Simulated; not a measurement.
# InNH4: geometry optimisation

The task: find the minimum of InNH4 nearest to the start.

Computed with an electronic-structure code. Level: RKS B3LYP-D4/def2-SVPD.

1 further run of the same task is left out (set aside as unsound or not needed).

**1. The starting structure**

SMILES `[NH2][InH2]`, 6 atoms, charge 0, spin multiplicity 1.

Atoms are counted from 1 here; the program's logs count them from 0.

Bond lengths: N1–In2 2.045 Å, N1–H3 1.019 Å, N1–H4 1.019 Å, In2–H5 1.726 Å, In2–H6 1.726 Å. Angles: In2–N1–H3 124.3°, In2–N1–H4 124.3°, H3–N1–H4 111.3°, N1–In2–H5 114.0°, N1–In2–H6 113.9°, H5–In2–H6 132.0°.

Geometry (Å):

```
N    -0.09109   -1.07002    0.03961
In    0.09749    0.96469   -0.05171
H    -0.60175   -1.56796    0.76798
H     0.31419   -1.71606   -0.63688
H     1.01986    1.52551   -1.39908
H    -0.69660    1.79984    1.23388
```

**2. Relaxation**

Input file input.yaml:

```yaml
crystal:
  periodic: [false, false, false]
  atoms:
    - { symbol: "N", position_ang: [-0.09109, -1.070021, 0.039612] }
    - { symbol: In, position_ang: [0.09749, 0.964689, -0.051707] }
    - { symbol: H, position_ang: [-0.601746, -1.567957, 0.767976] }
    - { symbol: H, position_ang: [0.314186, -1.716062, -0.636882] }
    - { symbol: H, position_ang: [1.019864, 1.525513, -1.399079] }
    - { symbol: H, position_ang: [-0.696604, 1.799838, 1.23388] }
basis:
  gaussian: { orbitals: def2-SVPD }
hamiltonian:
  xc: { name: B3LYP }
  dispersion: d4
output:
  forces: true
relax:
  f_tol: 0.003
  max_steps: 120
```

Launch:

```sh
$ dft run input.yaml --threads 1 --pin off --max-ram 2560MiB --backend cpu --events-out ev --progress --plain --runs-dir out
```

What it wrote, cut to the lines that bear on the results:

```text
Warning: RAYON_NUM_THREADS=1 ignored (pool sized by the plan → 1); use --threads N
[...]
Functional definition: B3LYP
[...]
1006 factors; integrals over basis functions are off by at most 1.7e-4 eV
[...]
mean field -6729.39214301 eV, -247.3005999099 hartree, gradient 1.0e-5 eV, S^2 0.000000; 0 other end points of the search recorded, 0 dependent functions left out
[...]
reference -6729.39240229 eV, -247.3006094380 hartree; 16, 16 occupied and 68, 68 virtual orbitals, 1006 factors
relax step   1: F+E_penalty+E_count = -6729.51192201 eV  Δ(F+E_penalty+E_count) = +0.000e0 eV  max|allowed force component| = 2.745e-1 eV/Å  Δτ_max = 0.0000 Å  (24 SCF iters, accepted)
[...]
relax step   4: F+E_penalty+E_count = -6729.51505132 eV  Δ(F+E_penalty+E_count) = +3.326e-6 eV  max|allowed force component| = 2.118e-2 eV/Å  Δτ_max = 0.0014 Å  (20 SCF iters, rejected (line search))
[...]
relax step   5: F+E_penalty+E_count = -6729.51506062 eV  Δ(F+E_penalty+E_count) = -5.980e-6 eV  max|allowed force component| = 4.307e-4 eV/Å  Δτ_max = 0.0007 Å  (18 SCF iters, accepted)
1006 factors; integrals over basis functions are off by at most 1.7e-4 eV
mean field -6729.39512110 eV, -247.3007093527 hartree, gradient 2.7e-5 eV, S^2 0.000000; 1 other end points of the search recorded, 0 dependent functions left out
[...]
reference -6729.39537987 eV, -247.3007188623 hartree; 16, 16 occupied and 68, 68 virtual orbitals, 1006 factors
Total energy: -6729.51531939 eV, -247.3051265584 hartree
Atom 0 at    -0.091151    -1.073540     0.039791 Å, force     0.000012     0.000140     0.000000 eV/Å
Atom 1 at     0.096392     0.956852    -0.050955 Å, force    -0.000051    -0.000431     0.000033 eV/Å
Atom 2 at    -0.598508    -1.568100     0.762673 Å, force     0.000036    -0.000152     0.000180 eV/Å
Atom 3 at     0.311304    -1.714535    -0.632305 Å, force    -0.000046    -0.000120    -0.000193 eV/Å
Atom 4 at     1.013964     1.530616    -1.389709 Å, force     0.000061     0.000249     0.000066 eV/Å
Atom 5 at    -0.689901     1.804707     1.224307 Å, force    -0.000011     0.000314    -0.000086 eV/Å
Dipole moment:    -0.003830    -0.041581     0.001846 e Å
```

Wall time 18 s (1 thread of Arm Neoverse V2, shared host); peak memory 0.16 GiB.

Along the way:

| step | energy from step 1 (eV) | largest force component (eV/Å) |
| --- | --- | --- |
| 1 | 0.0000 | 0.2745 |
| 2 | -0.0029 | 0.0786 |
| 3 | -0.0031 | 0.0125 |
| 4 | -0.0031 | 0.0212 |
| 5 | -0.0031 | 0.0004 |

Distances of close pairs at the start and the end, largest changes first:

| bond | before (Å) | after (Å) | change (Å) |
| --- | --- | --- | --- |
| N1–H4 | 1.019 | 1.012 | -0.007 |
| N1–H3 | 1.019 | 1.012 | -0.007 |
| In2–H6 | 1.726 | 1.721 | -0.005 |
| In2–H5 | 1.726 | 1.721 | -0.005 |
| N1–In2 | 2.045 | 2.041 | -0.004 |

**3. What came out**

```
             quantity      value
        energy gained  0.0031 eV
root mean square move    0.009 Å
        dipole moment     0.20 D
```

In words: Bond lengths: N1–In2 2.041 Å, N1–H3 1.012 Å, N1–H4 1.012 Å, In2–H5 1.721 Å, In2–H6 1.721 Å. Angles: In2–N1–H3 124.3°, In2–N1–H4 124.3°, H3–N1–H4 111.4°, N1–In2–H5 114.5°, N1–In2–H6 114.5°, H5–In2–H6 131.0°. No frequencies were computed here.
